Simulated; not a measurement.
# Ta2AlN3: from a guess to a relaxed structure

The task: take a trial cell of Ta2AlN3 to zero force and stress.

Method: DFT PBE, scalar-relativistic, plane waves, PAW.

1 further run of the same task is left out (it didn't finish).

## 1. The starting structure

It takes space group I4/mmm (No. 139, tetragonal). The conventional cell has a = 3.353 Å, b = 3.353 Å, c = 14.227 Å, α = 90.00°, β = 90.00°, γ = 90.00°. Around Ta (site symmetry 4mm) lie 6 N at 2.37 Å. Al (site symmetry 4/mmm) has 6 N at 2.37 Å as nearest neighbours. Around N (site symmetry 4mm) lie 5 Ta at 2.37 Å and 1 Al at 2.37 Å. Around N (site symmetry 4/mmm) lie 4 Al at 2.37 Å and 2 Ta at 2.37 Å.

Structure file:

```cif
data_structure
_symmetry_space_group_name_H-M 'I4/mmm'
_symmetry_Int_Tables_number 139
_cell_length_a 3.3533
_cell_length_b 3.3533
_cell_length_c 14.2270
_cell_angle_alpha 90.000
_cell_angle_beta 90.000
_cell_angle_gamma 90.000
_cell_volume 159.98
loop_
_atom_site_label
_atom_site_type_symbol
_atom_site_symmetry_multiplicity
_atom_site_Wyckoff_symbol
_atom_site_fract_x
_atom_site_fract_y
_atom_site_fract_z
_atom_site_occupancy
Ta1 Ta 4 e 0.50000 0.50000 0.16667 1
Al1 Al 2 a 0.00000 0.00000 0.00000 1
N1 N 4 e 0.50000 0.50000 0.33333 1
N2 N 2 b 0.50000 0.50000 0.00000 1
```

The start is an ordering of an alloy on its end members' structure types: elements ordered on the sites of the TaN type, Ta/Al on Ta (I4/mmm, No. 139).

## 2. Probe: one point on a coarse mesh

The input, input.yaml:

```yaml
crystal:
  lattice:
    - [-1.6766686, 1.6766686, 7.11350244]
    - [1.6766686, -1.6766686, 7.11350244]
    - [1.6766686, 1.6766686, -7.11350244]
  atoms:
    - { symbol: Ta, position: [0.66666667, 0.66666667, 0.0] }
    - { symbol: Ta, position: [0.33333333, 0.33333333, 0.0] }
    - { symbol: Al, position: [0.0, 0.0, 0.0] }
    - { symbol: "N", position: [0.83333333, 0.83333333, 0.0] }
    - { symbol: "N", position: [0.5, 0.5, 0.0] }
    - { symbol: "N", position: [0.16666667, 0.16666667, 0.0] }
basis:
  ecutwfc: 420
kpoints:
  mp_grid: { grid: [8, 8, 8] }
hamiltonian:
  xc: pbe
scf:
  occupations: { method: gaussian, width: 0.1 }
  lower_state_search: "off"
output:
  forces: true
  stress: true
  eigenvalues: true
```

Run with:

```bash
dft run input.yaml --threads 1 --pin off --max-ram 2560MiB --backend cpu --events-out ev --progress --plain --runs-dir out
```

Standard output, cut to the lines that bear on the results:

```text
Warning: RAYON_NUM_THREADS=1 ignored (pool sized by the plan → 1); use --threads N
[...]
Pseudopotentials: kind: paw
Pseudopotential: Ta, paw, valence charge 13, recommended cutoff 420 eV (normal), Ta.paw
Pseudopotential: Al, paw, valence charge 3, recommended cutoff 420 eV (normal), Al.paw
Pseudopotential: N, paw, valence charge 5, recommended cutoff 420 eV (normal), N.paw
Functional definition: PBE
[...]
Crystal: 6 atoms, lattice volume = 79.990 Å³
Basis set: ecut = 420 eV, 1555 PW (Γ), FFT grids on a1+a3, a2+a3, a3, exchange–correlation on 48×48×108 points (8 copies of the dense FFT grid, shifted against one another)
Bands: 28, of which v1, the nominal top of the filled ones, is band 22 counted from 1 (21 counted from 0)
[...]
SCF converged after 7 iterations
Free energy (F): -21555.836747 eV
[...]
E sigma→0 (E₀):  -21555.830298 eV
Entropy (-TS):   -0.012898 eV (-2.150 meV/atom)
Fermi energy:    13.700413 eV
[...]
--- Forces (eV/Å), atoms counted from 1 ---
  atom   1  Ta     0.00000000     0.00000000     1.38525712
  atom   2  Ta     0.00000000     0.00000000    -1.38525712
  atom   3  Al     0.00000000     0.00000000     0.00000000
  atom   4  N      0.00000000     0.00000000     0.97698130
  atom   5  N     -0.00000000     0.00000000    -0.00000000
  atom   6  N      0.00000000     0.00000000    -0.97698130
[...]
--- Stress (GPa, compression-positive) ---
      -42.702001       0.000000       0.000000
        0.000000     -42.702001       0.000000
        0.000000      -0.000000     -37.621247
  P = ⅓ Tr σ = -41.0084 GPa (-410.084 kbar)
--- Band table (eV; the first three rows and the last of 59) ---
[...]
```

Run time: 23 s. Hardware: 1 thread of Intel Xeon at 2.50GHz (Skylake/Cascade Lake), shared host; peak memory 0.41 GiB.

From the probe: pressure -41.0 GPa, largest force 1.39 eV/Å, gap on this mesh none (metal). A cheap, loose relaxation comes first.

## 3. Spin check on a coarse mesh

Changes to input.yaml since step 2:

```diff
@@ -6,4 +6,4 @@
   atoms:
-    - { symbol: Ta, position: [0.66666667, 0.66666667, 0.0] }
-    - { symbol: Ta, position: [0.33333333, 0.33333333, 0.0] }
+    - { symbol: Ta, position: [0.66666667, 0.66666667, 0.0], spin: 1.0 }
+    - { symbol: Ta, position: [0.33333333, 0.33333333, 0.0], spin: 1.0 }
     - { symbol: Al, position: [0.0, 0.0, 0.0] }
@@ -25 +25,4 @@
   eigenvalues: true
+  populations: true
+magnetization:
+  spin_polarized: true
```

Run with:

```bash
dft run input.yaml --threads 1 --pin off --max-ram 2560MiB --backend cpu --events-out ev --progress --plain --runs-dir out
```

Standard output, cut to the lines that bear on the results:

```text
[...]
SCF converged after 16 iterations
Magnetization: 0.0000 μB (22.0000 up, 22.0000 down)
Absolute magnetization: 0.0000 μB (∫|ρ↑−ρ↓|, with the PAW one-centre terms)
Spin contamination: 0.0000 ħ² per cell (⟨S²⟩ above its minimum at these occupations)
[...]
        0.000000       0.000000     -37.621267
  P = ⅓ Tr σ = -41.0085 GPa (-410.085 kbar)
--- Band table (eV; the first three rows and the last of 118) ---
[...]
--- Löwdin populations: 6 sites ---
  site symbol       q [e]    m [muB]
     0     Ta     12.0302     0.0000
     1     Ta     12.0302     0.0000
     2     Al      2.2771    -0.0000
     3      N      5.7936     0.0000
     4      N      5.8278     0.0000
     5      N      5.7936     0.0000
  spilling = 0.005630 (of n_electrons = 44.000000)
```

Run time: 75 s. Hardware: 1 thread of Intel Xeon at 2.50GHz (Skylake/Cascade Lake), shared host; peak memory 0.49 GiB.

By site:

```csv
atom,Löwdin electrons
Ta1,12.03
Ta2,12.03
Al3,2.28
N4,5.79
N5,5.83
N6,5.79
```

The Löwdin counts miss 0.25 of the 44 electrons, which the atomic orbitals do not span, so they are no charges.

The same cell is solved with trial moments on Ta. The largest site moment that stays is 0.00 μB and the cell's total 0.00 μB. The workflow keeps spin only above 0.25 μB on a site, so the next run goes without spin.

[end of part 1 of 3]
